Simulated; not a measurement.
# TaGe2: a trial structure relaxed, part 2 of 4

The task: take a trial cell of TaGe2 to zero force and stress.

DFT PBE, scalar-relativistic, plane waves, PAW.

## 3. A loose first relaxation

The input, input.yaml:

```yaml
crystal:
  lattice:
    - [3.99209725, 0.0, 0.0]
    - [-1.99604863, 3.45725763, 0.0]
    - [0.0, 0.0, 8.95198142]
  atoms:
    - { symbol: Ta, position: [0.33333333, 0.66666667, 0.75] }
    - { symbol: Ta, position: [0.66666667, 0.33333333, 0.25] }
    - { symbol: Ge, position: [0.33333333, 0.66666667, 0.25] }
    - { symbol: Ge, position: [0.66666667, 0.33333333, 0.75] }
    - { symbol: Ge, position: [0.0, 0.0, 0.0] }
    - { symbol: Ge, position: [0.0, 0.0, 0.5] }
basis:
  ecutwfc: 420
kpoints:
  mp_grid: { grid: [6, 6, 2] }
hamiltonian:
  xc: pbe
scf:
  occupations: { method: gaussian, width: 0.1 }
  lower_state_search: "off"
output:
  forces: true
  stress: true
  eigenvalues: true
relax:
  adjacent_minimum: "off"
  f_tol: 0.04
  max_steps: 70
  cell: { stress_tol: 0.4 }
```

Command:

```
$ dft run input.yaml --threads 1 --pin off --max-ram 2560MiB --backend cpu --events-out ev --progress --plain --runs-dir out
```

Standard output:

```text
Warning: RAYON_NUM_THREADS=1 ignored (pool sized by the plan → 1); use --threads N
Engine: dft, x86_64-unknown-linux-gnu
Pseudopotentials: kind: paw
Pseudopotential: Ta, paw, valence charge 13, recommended cutoff 420 eV (normal), Ta.paw
Pseudopotential: Ge, paw, valence charge 14, recommended cutoff 420 eV (normal), Ge.paw
Functional definition: PBE
  parameter kappa = 0.804
  parameter beta = 0.06672455060314922
  exchange = pbe_x(kappa = kappa, mu = beta*pi^2/3)
  correlation = pbe_c(beta = beta)
Crystal: 6 atoms, lattice volume = 123.553 Å³
Basis set: ecut = 420 eV, 2429 PW (Γ), exchange–correlation on 54×54×120 points (8 copies of the dense FFT grid, shifted against one another)
Bands: 50, of which v1, the nominal top of the filled ones, is band 41 counted from 1 (40 counted from 0)
Symmetry: 24 space group operations
Space group: P63/mmc (ITA 194), of the structure as read, at distance tolerance 5.0e-5 Å
k-points: 14 of 72
Non-local potential: Ta, projectors of the file, l = 0: 3, l = 1: 2, l = 2: 2, l = 3: 1
Non-local potential: Ge, projectors of the file, l = 0: 2, l = 1: 2, l = 2: 3, l = 3: 1
PAW form: soft (Blöchl's): semilocal exchange-correlation on the pseudo side does not see the compensation charge
PAW one-centre angular grid: Ta, 590 points (default); XC on 64 Gauss nodes
PAW one-centre angular grid: Ge, 590 points (default); XC on 64 Gauss nodes
Initial density: superposition of atomic densities (neutral atoms: chi_scale 0, normalization atom), corrected by the library's trained network
Initial wavefunctions: pseudopotential atomic-orbital guess
Functional: x = pbe(κ = 0.804, μ = 0.2195149727645171), c = pbe(β = 0.06672455060314922)
SCF iter   1: F=—  HF=-37036.798458 eV  |F-HF|=—  |Δ(HF+E_count)|=         —  Δρ=5.95e-3  dr2=4.21e-2  ethr=1.77e-3  ⟨swp⟩=5.9  Hψ=2773  notcnv=0
preconditioner: auto → Kerker (q_TF=auto, 2.548 Å⁻¹)  [metal: Δε(μ)=0.060 eV  Ē_g=18.447 eV  σ=0.100 eV  W_gap=0.33  n_scr=36 (ndim 8)  ℏωp=27.1 eV  f_vac=0.000  D(μ)=7.47/eV (n_scr^D=68)]
SCF iter   2: F=—  HF=-37036.795291 eV  |F-HF|=—  |Δ(HF+E_count)|=   3.17e-3  Δρ=3.41e-3  dr2=1.65e-2  ethr=5.13e-5  ⟨swp⟩=1.1  Hψ=813  notcnv=0
SCF iter   3: F=—  HF=-37036.793545 eV  |F-HF|=—  |Δ(HF+E_count)|=   1.75e-3  Δρ=8.66e-4  dr2=1.59e-3  ethr=2.02e-5  ⟨swp⟩=2.0  Hψ=825  notcnv=0
SCF iter   4: F=—  HF=-37036.793005 eV  |F-HF|=—  |Δ(HF+E_count)|=   5.40e-4  Δρ=4.52e-4  dr2=3.45e-4  ethr=1.94e-6  ⟨swp⟩=2.0  Hψ=1106  notcnv=0
SCF iter   5: F=—  HF=-37036.792959 eV  |F-HF|=—  |Δ(HF+E_count)|=   4.58e-5  Δρ=1.72e-4  dr2=3.36e-5  ethr=4.21e-7  ⟨swp⟩=2.0  Hψ=983  notcnv=0
SCF iter   6: F=—  HF=-37036.792905 eV  |F-HF|=—  |Δ(HF+E_count)|=   5.43e-5  Δρ=3.28e-5  dr2=1.42e-6  ethr=4.09e-8  ⟨swp⟩=2.0  Hψ=836  notcnv=0
SCF iter   7: F=—  HF=-37036.792906 eV  |F-HF|=—  |Δ(HF+E_count)|=   6.31e-7  Δρ=1.70e-5  dr2=3.43e-7  ethr=1.73e-9  ⟨swp⟩=2.0  Hψ=1127  notcnv=0
SCF iter   8: F=-37036.792906 eV  HF=-37036.792906 eV  |F-HF|=1.10e-8  |Δ(HF+E_count)|=   2.93e-7  Δρ=4.12e-6  dr2=1.15e-8  ethr=1.22e-10  ⟨swp⟩=8.1  Hψ=2697  notcnv=0
SCF 1 converged in 8 iterations: F = -37036.792906 eV  dr2 = 1.15e-8
relax step   1: F+E_penalty+E_count = -37036.79290555 eV  Δ(F+E_penalty+E_count) = +0.000e0 eV  max|allowed force component| = 1.712e-16 eV/Å  Δτ_max = 0.0000 Å  P = +15.763 GPa  Ω = 123.553 Å³  (8 SCF iters, dr2 threshold 1.00e-7 eV, accepted)
Crystal: 6 atoms, lattice volume = 131.509 Å³
Basis set: ecut = 420 eV, 2555 PW (Γ), exchange–correlation on 54×54×120 points (8 copies of the dense FFT grid, shifted against one another)
Initial density: handed on by an earlier stage of this run
Initial wavefunctions: those handed on with the density
iter 1 solved again at ethr=4.08e-4 eV; its pass at ethr=3.10e-3 eV (dr2=3.35e-1 eV) is discarded
SCF iter   1: F=—  HF=-37038.545982 eV  |F-HF|=—  |Δ(HF+E_count)|=         —  Δρ=1.05e-2  dr2=3.30e-1  ethr=4.08e-4  ⟨swp⟩=1.0  Hψ=3629  notcnv=0
preconditioner: auto → Kerker (q_TF=auto, 2.522 Å⁻¹)  [metal: Δε(μ)=0.045 eV  Ē_g=18.270 eV  σ=0.100 eV  W_gap=0.25  n_scr=36 (ndim 8)  ℏωp=26.3 eV  f_vac=0.000  D(μ)=5.94/eV (n_scr^D=48)]
SCF iter   2: F=—  HF=-37038.511138 eV  |F-HF|=—  |Δ(HF+E_count)|=   3.48e-2  Δρ=6.29e-3  dr2=1.19e-1  ethr=4.03e-4  ⟨swp⟩=1.1  Hψ=702  notcnv=0
SCF iter   3: F=—  HF=-37038.492313 eV  |F-HF|=—  |Δ(HF+E_count)|=   1.88e-2  Δρ=1.24e-3  dr2=2.18e-3  ethr=1.46e-4  ⟨swp⟩=2.0  Hψ=805  notcnv=0
SCF iter   4: F=—  HF=-37038.491586 eV  |F-HF|=—  |Δ(HF+E_count)|=   7.27e-4  Δρ=5.12e-4  dr2=3.73e-4  ethr=2.66e-6  ⟨swp⟩=2.0  Hψ=1184  notcnv=0
SCF iter   5: F=—  HF=-37038.491614 eV  |F-HF|=—  |Δ(HF+E_count)|=   2.81e-5  Δρ=1.27e-4  dr2=1.91e-5  ethr=4.55e-7  ⟨swp⟩=2.0  Hψ=1146  notcnv=0
SCF iter   6: F=—  HF=-37038.491622 eV  |F-HF|=—  |Δ(HF+E_count)|=   7.77e-6  Δρ=2.46e-5  dr2=7.01e-7  ethr=2.32e-8  ⟨swp⟩=2.0  Hψ=1147  notcnv=0
SCF iter   7: F=-37038.491622 eV  HF=-37038.491623 eV  |F-HF|=2.40e-7  |Δ(HF+E_count)|=   6.80e-7  Δρ=1.01e-5  dr2=1.30e-7  ethr=7.32e-10  ⟨swp⟩=6.2  Hψ=2633  notcnv=0
SCF 2 converged in 7 iterations: F = -37038.491622 eV  dr2 = 1.30e-7
relax step   2: F+E_penalty+E_count = -37038.49162247 eV  Δ(F+E_penalty+E_count) = -1.699e0 eV  max|allowed force component| = 1.326e-16 eV/Å  Δτ_max = 0.0000 Å  P = +3.253 GPa  Ω = 131.509 Å³  energy of the carried Pulay correction = -1.831e-3 eV  (7 SCF iters, dr2 threshold 6.00e-7 eV, accepted)
Crystal: 6 atoms, lattice volume = 130.387 Å³
Basis set: ecut = 420 eV, 2589 PW (Γ), exchange–correlation on 54×54×120 points (8 copies of the dense FFT grid, shifted against one another)
iter 1 solved again at ethr=3.29e-5 eV; its pass at ethr=3.10e-3 eV (dr2=2.69e-2 eV) is discarded
SCF iter   1: F=—  HF=-37039.224754 eV  |F-HF|=—  |Δ(HF+E_count)|=         —  Δρ=3.90e-3  dr2=2.64e-2  ethr=3.29e-5  ⟨swp⟩=1.4  Hψ=3579  notcnv=0
preconditioner: auto → Kerker (q_TF=auto, 2.525 Å⁻¹)  [metal: Δε(μ)=0.048 eV  Ē_g=18.084 eV  σ=0.100 eV  W_gap=0.26  n_scr=36 (ndim 8)  ℏωp=26.4 eV  f_vac=0.000  D(μ)=7.29/eV (n_scr^D=68)]
SCF iter   2: F=—  HF=-37039.223603 eV  |F-HF|=—  |Δ(HF+E_count)|=   1.15e-3  Δρ=2.55e-3  dr2=1.20e-2  ethr=3.22e-5  ⟨swp⟩=1.0  Hψ=700  notcnv=0
SCF iter   3: F=—  HF=-37039.222669 eV  |F-HF|=—  |Δ(HF+E_count)|=   9.34e-4  Δρ=3.65e-4  dr2=1.31e-4  ethr=1.46e-5  ⟨swp⟩=2.0  Hψ=841  notcnv=0
SCF iter   4: F=—  HF=-37039.222784 eV  |F-HF|=—  |Δ(HF+E_count)|=   1.15e-4  Δρ=1.27e-4  dr2=2.21e-5  ethr=1.60e-7  ⟨swp⟩=2.0  Hψ=1166  notcnv=0
SCF iter   5: F=—  HF=-37039.222769 eV  |F-HF|=—  |Δ(HF+E_count)|=   1.51e-5  Δρ=4.60e-5  dr2=4.75e-6  ethr=2.70e-8  ⟨swp⟩=2.0  Hψ=1137  notcnv=0
SCF iter   6: F=—  HF=-37039.222770 eV  |F-HF|=—  |Δ(HF+E_count)|=   1.09e-6  Δρ=1.48e-5  dr2=6.68e-7  ethr=5.79e-9  ⟨swp⟩=2.0  Hψ=869  notcnv=0
SCF iter   7: F=-37039.222770 eV  HF=-37039.222770 eV  |F-HF|=7.14e-9  |Δ(HF+E_count)|=   2.89e-9  Δρ=4.22e-6  dr2=3.57e-8  ethr=7.32e-10  ⟨swp⟩=5.1  Hψ=2423  notcnv=0
SCF 3 converged in 7 iterations: F = -37039.222770 eV  dr2 = 3.57e-8
relax step   3: F+E_penalty+E_count = -37039.22277021 eV  Δ(F+E_penalty+E_count) = -7.311e-1 eV  max|allowed force component| = 1.110e-16 eV/Å  Δτ_max = 0.0000 Å  P = -0.173 GPa  Ω = 130.387 Å³  energy of the carried Pulay correction = -1.599e-3 eV  (7 SCF iters, dr2 threshold 6.00e-7 eV, accepted)
[... from here on, the SCF cycles and remarks between the steps are left out ...]
relax step   4: F+E_penalty+E_count = -37039.79309252 eV  Δ(F+E_penalty+E_count) = -5.703e-1 eV  max|allowed force component| = 7.401e-17 eV/Å  Δτ_max = 0.0000 Å  P = -1.366 GPa  Ω = 126.692 Å³  energy of the carried Pulay correction = -7.786e-4 eV  (6 SCF iters, dr2 threshold 6.00e-7 eV, accepted)
relax step   5: F+E_penalty+E_count = -37040.27353798 eV  Δ(F+E_penalty+E_count) = -4.804e-1 eV  max|allowed force component| = 2.128e-16 eV/Å  Δτ_max = 0.0000 Å  P = -1.532 GPa  Ω = 121.854 Å³  energy of the carried Pulay correction = +3.392e-4 eV  (6 SCF iters, dr2 threshold 6.00e-7 eV, accepted)
relax step   6: F+E_penalty+E_count = -37040.65564617 eV  Δ(F+E_penalty+E_count) = -3.821e-1 eV  max|allowed force component| = 1.064e-16 eV/Å  Δτ_max = 0.0000 Å  P = -0.415 GPa  Ω = 116.314 Å³  energy of the carried Pulay correction = +1.678e-3 eV  (6 SCF iters, dr2 threshold 6.00e-7 eV, accepted)
relax step   7: F+E_penalty+E_count = -37041.00461224 eV  Δ(F+E_penalty+E_count) = -3.490e-1 eV  max|allowed force component| = 2.051e-16 eV/Å  Δτ_max = 0.0000 Å  P = +0.686 GPa  Ω = 111.310 Å³  energy of the carried Pulay correction = +2.940e-3 eV  (6 SCF iters, dr2 threshold 6.00e-7 eV, accepted)
relax step   8: F+E_penalty+E_count = -37041.30755877 eV  Δ(F+E_penalty+E_count) = -3.029e-1 eV  max|allowed force component| = 8.200e-17 eV/Å  Δτ_max = 0.0000 Å  P = +0.784 GPa  Ω = 107.432 Å³  energy of the carried Pulay correction = +3.953e-3 eV  (7 SCF iters, dr2 threshold 6.00e-7 eV, accepted)
relax step   9: F+E_penalty+E_count = -37041.67640722 eV  Δ(F+E_penalty+E_count) = -3.688e-1 eV  max|allowed force component| = 7.710e-17 eV/Å  Δτ_max = 0.0000 Å  P = +1.630 GPa  Ω = 103.373 Å³  energy of the carried Pulay correction = +5.051e-3 eV  (7 SCF iters, dr2 threshold 6.00e-7 eV, accepted)
relax step  10: F+E_penalty+E_count = -37042.03248068 eV  Δ(F+E_penalty+E_count) = -3.561e-1 eV  max|allowed force component| = 1.291e-16 eV/Å  Δτ_max = 0.0000 Å  P = +3.116 GPa  Ω = 100.717 Å³  energy of the carried Pulay correction = +5.784e-3 eV  (8 SCF iters, dr2 threshold 6.00e-7 eV, accepted)
relax step  11: F+E_penalty+E_count = -37041.31228477 eV  Δ(F+E_penalty+E_count) = +7.202e-1 eV  max|allowed force component| = 6.476e-17 eV/Å  Δτ_max = 0.0000 Å  P = +9.157 GPa  Ω = 99.180 Å³  energy of the carried Pulay correction = +6.206e-3 eV  (7 SCF iters, dr2 threshold 6.00e-7 eV, rejected (line search))
relax step  12: F+E_penalty+E_count = -37042.08483779 eV  Δ(F+E_penalty+E_count) = -5.236e-2 eV  max|allowed force component| = 9.329e-17 eV/Å  Δτ_max = 0.0000 Å  P = -3.380 GPa  Ω = 105.185 Å³  energy of the carried Pulay correction = +4.527e-3 eV  (10 SCF iters, accepted)
relax step  13: F+E_penalty+E_count = -37042.14425051 eV  Δ(F+E_penalty+E_count) = -5.941e-2 eV  max|allowed force component| = 9.252e-17 eV/Å  Δτ_max = 0.0000 Å  P = -0.599 GPa  Ω = 103.242 Å³  energy of the carried Pulay correction = +5.063e-3 eV  (6 SCF iters, dr2 threshold 6.00e-7 eV, accepted)
relax step  14: F+E_penalty+E_count = -37042.14548514 eV  Δ(F+E_penalty+E_count) = -1.235e-3 eV  max|allowed force component| = 1.637e-16 eV/Å  Δτ_max = 0.0000 Å  P = -0.032 GPa  Ω = 102.880 Å³  energy of the carried Pulay correction = +5.164e-3 eV  (6 SCF iters, dr2 threshold 6.00e-7 eV, accepted)
relax step  15: F+E_penalty+E_count = -37042.36260938 eV  Δ(F+E_penalty+E_count) = -2.171e-1 eV  max|allowed force component| = 1.634e-16 eV/Å  Δτ_max = 0.0000 Å  P = +2.938 GPa  Ω = 102.880 Å³  stress off target by 4.39e0 GPa  SCF on the basis re-selected at this cell (its energy is not comparable with the rows above)  (8 SCF iters)
relax step  16: F+E_penalty+E_count = -37042.40316251 eV  Δ(F+E_penalty+E_count) = -4.055e-2 eV  max|allowed force component| = 1.295e-16 eV/Å  Δτ_max = 0.0000 Å  P = +0.012 GPa  Ω = 105.814 Å³  energy of the carried Pulay correction = -8.211e-4 eV  (6 SCF iters, dr2 threshold 6.00e-7 eV, accepted)
iter 1 solved again at ethr=3.98e-8 eV; its pass at ethr=3.10e-3 eV (dr2=3.26e-5 eV) is discarded
SCF iter   1: F=—  HF=-37042.400150 eV  |F-HF|=—  |Δ(HF+E_count)|=         —  Δρ=1.08e-3  dr2=2.58e-5  ethr=3.98e-8  ⟨swp⟩=3.0  Hψ=4375  notcnv=0
preconditioner: auto → Kerker (q_TF=auto, 2.615 Å⁻¹)  [metal: Δε(μ)=0.020 eV  Ē_g=18.918 eV  σ=0.100 eV  W_gap=0.11  n_scr=28 (ndim 8)  ℏωp=29.3 eV  f_vac=0.000  D(μ)=3.53/eV (n_scr^D=20)]
SCF iter   2: F=—  HF=-37042.403065 eV  |F-HF|=—  |Δ(HF+E_count)|=   2.91e-3  Δρ=5.46e-4  dr2=6.74e-6  ethr=3.15e-8  ⟨swp⟩=1.0  Hψ=700  notcnv=0
SCF iter   3: F=—  HF=-37042.404028 eV  |F-HF|=—  |Δ(HF+E_count)|=   9.63e-4  Δρ=7.82e-6  dr2=2.02e-8  ethr=8.22e-9  ⟨swp⟩=1.0  Hψ=700  notcnv=0
SCF iter   4: F=—  HF=-37042.404028 eV  |F-HF|=—  |Δ(HF+E_count)|=   3.61e-8  Δρ=2.37e-6  dr2=9.97e-9  ethr=2.47e-11  ⟨swp⟩=2.0  Hψ=1164  notcnv=0
iter 5 did not close the SCF: its close was put off for the readings that it lacked (scf_convergence_deferred on its scf_iter line)
SCF iter   5: F=-37042.404028 eV  HF=-37042.404028 eV  |F-HF|=1.95e-9  |Δ(HF+E_count)|=  8.51e-10  Δρ=1.07e-6  dr2=2.90e-9  ethr=1.22e-11  ⟨swp⟩=2.1  Hψ=934  notcnv=0
SCF iter   6: F=-37042.404028 eV  HF=-37042.404028 eV  |F-HF|=4.37e-11  |Δ(HF+E_count)|=  5.02e-10  Δρ=1.69e-7  dr2=5.38e-11  ethr=3.54e-12  ⟨swp⟩=2.1  Hψ=2173  notcnv=0
SCF 17 converged in 6 iterations: F = -37042.404028 eV  dr2 = 5.38e-11
relax step  17: F+E_penalty+E_count = -37042.40402803 eV  Δ(F+E_penalty+E_count) = -8.655e-4 eV  max|allowed force component| = 1.449e-16 eV/Å  Δτ_max = 0.0000 Å  P = +0.018 GPa  Ω = 105.814 Å³  stress off target by 3.78e-1 GPa  SCF on the basis re-selected at this cell (its energy is not comparable with the rows above)  (6 SCF iters)
basis re-selected at this cell: Δ(F+E_penalty+E_count) = -8.655e-4 eV, ΔP = +0.006 GPa vs the last step (what re-selecting the basis moved, of the pressure what is left beyond the Pulay correction that the steps carried, after the strain that the cell walked since its last selection, with what the two solves' SCF thresholds leave and, on support functions, any second-order correction that the steps lacked; it is no measure of the basis error at this ecutwfc). This SCF's stress stands 3.78e-1 GPa from its target on what of the cell is left free (relax.cell.stress_tol is 4.00e-1 GPa) and its largest allowed force component is 1.45e-16 eV/Å (relax.f_tol is 4.00e-2 eV/Å): within both
SCF converged after 6 iterations
Free energy (F): -37042.404028 eV
Harris-Foulkes:  -37042.404028 eV  (|F-HF|=4.37e-11)
Internal energy: -37042.386398 eV  (E = F + TS)
E sigma→0 (E₀):  -37042.395213 eV
Entropy (-TS):   -0.017630 eV (-2.938 meV/atom)
Fermi energy:    14.803371 eV
--- Per-component energies (eV) ---
  E_band       = -585.829032
  E_kinetic    = 1177.664570
  E_local      = -9465.718693  (includes V_loc(G=0)·N_el)
  E_nonlocal   = 1697.581272
  E_hartree    = 4069.572720
  E_xc         = -740.618175
  E_vxc        = -668.395218  (∫ρ·V_xc dr)
  E_paw        = -24866.329590  (= ΣΔE_a)
  E_vpaw       = -1466.108100  (= ΣTr[D̂ρ^β])
  E_aug_tail   = 0.001455  (compensation charges beyond the density's cutoff)
  E_ewald      = -8914.539958
  E_smearing   = -0.017630  (= −TS)
  E_closure    = -0.000000  (closes the sum)
  Σ components = -37042.404028   (vs F -37042.404028, Δ=0.00e0)
--- Forces (eV/Å), atoms counted from 1 ---
  atom   1  Ta     0.00000000    -0.00000000     0.00000000
  atom   2  Ta    -0.00000000     0.00000000    -0.00000000
  atom   3  Ge     0.00000000    -0.00000000     0.00000000
  atom   4  Ge    -0.00000000     0.00000000    -0.00000000
  atom   5  Ge     0.00000000    -0.00000000     0.00000000
  atom   6  Ge     0.00000000    -0.00000000     0.00000000
  max |Σ_I F_I| component: 1.85e-17 eV/Å
--- Stress (GPa, compression-positive) ---
       -0.162174       0.000000      -0.000000
        0.000000      -0.162174      -0.000000
       -0.000000      -0.000000       0.377863
  P = ⅓ Tr σ = 0.0178 GPa (0.178 kbar)
--- Band table (eV; the first three rows and the last of 14) ---
  k-point 0: bands = ["-53.6590", "-53.6563", "-20.3213", "-20.2650", "-20.1191", "-20.1191", "-20.0890", "-20.0890", "-10.2577", "-10.1101", "-10.1101", "-9.9960", "-9.9960", "-9.9830", "-9.9830", "-9.9714", "-9.9714", "-9.9035", "-9.6219", "-9.6213", "-9.5831", "-9.5831", "-9.5809", "-9.5809", "-9.5682", "-9.5682", "-9.5595", "-9.5595", "1.8960", "5.6987", "7.5822", "8.2526", "10.0158", "10.0158", "10.9611", "11.5466", "11.5466", "13.5034", "13.5034", "14.0654", "14.0654", "14.9586", "15.8423", "16.1672", "16.7249", "16.7249", "16.9105", "16.9105", "18.1520", "19.1454"]
  k-point 1: bands = ["-53.6576", "-53.6576", "-20.3061", "-20.3061", "-20.1043", "-20.1043", "-20.1043", "-20.1043", "-10.0806", "-10.0806", "-10.0415", "-10.0415", "-10.0415", "-10.0415", "-9.9893", "-9.9893", "-9.9893", "-9.9893", "-9.5875", "-9.5875", "-9.5824", "-9.5824", "-9.5824", "-9.5824", "-9.5606", "-9.5606", "-9.5606", "-9.5606", "3.4308", "3.4308", "8.7170", "8.7170", "10.4370", "10.4370", "10.4370", "10.4370", "11.0094", "11.0094", "14.3441", "14.3441", "14.3441", "14.3441", "16.4087", "16.4087", "16.4087", "16.4087", "17.0216", "17.0216", "18.4017", "18.4017"]
  k-point 2: bands = ["-53.6588", "-53.6565", "-20.3179", "-20.2683", "-20.1202", "-20.1185", "-20.0912", "-20.0880", "-10.2576", "-10.1102", "-10.1098", "-9.9967", "-9.9964", "-9.9824", "-9.9820", "-9.9714", "-9.9713", "-9.9039", "-9.6215", "-9.6207", "-9.5850", "-9.5843", "-9.5813", "-9.5802", "-9.5699", "-9.5693", "-9.5590", "-9.5583", "2.1331", "5.7557", "6.7391", "8.3149", "9.9002", "10.0052", "11.1681", "11.8390", "12.6751", "12.8456", "12.8973", "14.2574", "14.8029", "14.8513", "15.5082", "15.6244", "15.8337", "16.3503", "16.9742", "17.3308", "18.6188", "19.3564"]
  k-point 13: bands = ["-53.6575", "-53.6575", "-20.3094", "-20.3094", "-20.1063", "-20.1063", "-20.1030", "-20.1030", "-10.0808", "-10.0808", "-10.0411", "-10.0411", "-10.0406", "-10.0406", "-9.9899", "-9.9899", "-9.9883", "-9.9883", "-9.5864", "-9.5864", "-9.5849", "-9.5849", "-9.5838", "-9.5838", "-9.5628", "-9.5628", "-9.5620", "-9.5620", "5.0825", "5.0825", "5.9112", "5.9112", "8.3585", "8.3585", "11.9655", "11.9655", "12.8638", "12.8638", "13.7134", "13.7134", "15.7869", "15.7869", "15.8831", "15.8831", "16.9731", "16.9731", "17.5789", "17.5789", "18.6851", "18.6851"]
--- Relaxed structure (15 steps of the walk, 14 accepted, 2 SCFs on fresh bases) ---
  F+E_penalty+E_count = -37042.40402803 eV   max|allowed force component| = 1.449e-16 eV/Å   (the final SCF, on the basis selected at the relaxed cell)
  cell:  # Å, volume = 105.8144 Å³
    - [4.900340403839348, 3.5435168154977027e-9, 9.776647000834296e-34]
    - [-2.4501702049884497, 4.243819275144412, -4.888323506539648e-34]
    - [3.4615901653327517e-34, -5.769316942221256e-34, 5.088168390118202]
  atoms:
    - { symbol: Ta, position: [0.3333333333333332, 0.6666666666666664, 0.75] }
    - { symbol: Ta, position: [0.6666666666666666, 0.33333333333333326, 0.24999999999999997] }
    - { symbol: Ge, position: [0.3333333333333332, 0.6666666666666664, 0.24999999999999997] }
    - { symbol: Ge, position: [0.6666666666666666, 0.33333333333333326, 0.75] }
    - { symbol: Ge, position: [1.6653583730599956e-34, 1.6421920448813215e-34, -1.2478637859312744e-35] }
    - { symbol: Ge, position: [-1.1795299406018937e-34, 1.2592073297516547e-34, 0.49999999999999994] }
```

Wall time 29 s (1 thread of AMD EPYC 9R45 (Zen 5), shared host); peak memory 0.45 GiB.

The steps of the relaxation:

| step | energy from step 1 (eV/cell) | largest force component (eV/Å) | pressure (GPa) | volume (Å³) |
| --- | --- | --- | --- | --- |
| 1 | 0.0000 | 0.0000 | 15.76 | 123.55 |
| 2 | -1.6987 | 0.0000 | 3.25 | 131.51 |
| 3 | -2.4299 | 0.0000 | -0.17 | 130.39 |
| 4 | -3.0002 | 0.0000 | -1.37 | 126.69 |
| 5 | -3.4806 | 0.0000 | -1.53 | 121.85 |
| 6 | -3.8627 | 0.0000 | -0.42 | 116.31 |
| 7 | -4.2117 | 0.0000 | 0.69 | 111.31 |
| 8 | -4.5147 | 0.0000 | 0.78 | 107.43 |
| 9 | -4.8835 | 0.0000 | 1.63 | 103.37 |
| 10 | -5.2396 | 0.0000 | 3.12 | 100.72 |
| 11 | -4.5194 | 0.0000 | 9.16 | 99.18 |
| 12 | -5.2919 | 0.0000 | -3.38 | 105.19 |
| 13 | -5.3513 | 0.0000 | -0.60 | 103.24 |
| 14 | -5.3526 | 0.0000 | -0.03 | 102.88 |
| 15 | -5.5697 | 0.0000 | 2.94 | 102.88 |
| 16 | -5.6103 | 0.0000 | 0.01 | 105.81 |
| 17 | -5.6111 | 0.0000 | 0.02 | 105.81 |

Step 1 is the start. Steps 15, 17 each repeat the geometry before them on a plane-wave basis chosen anew, so the energy can jump there without any move. Step 11 was tried and not accepted.

|  | before | after | change |
| --- | --- | --- | --- |
| a (Å) | 3.992 | 4.900 | +22.8 % |
| b (Å) | 3.992 | 4.900 | +22.8 % |
| c (Å) | 8.952 | 5.088 | -43.2 % |
| volume (Å³/atom) | 20.59 | 17.64 | -14.4 % |
| shortest distance (Å) | 2.305 | 2.544 | +10.4 % |
| space group (0.01 Å) | P6_3/mmc | P6_3/mmc | same |

The run keeps the 24 symmetry operations of the start, so it could not have lowered the symmetry.

(Part 2 of 4 ends here.)
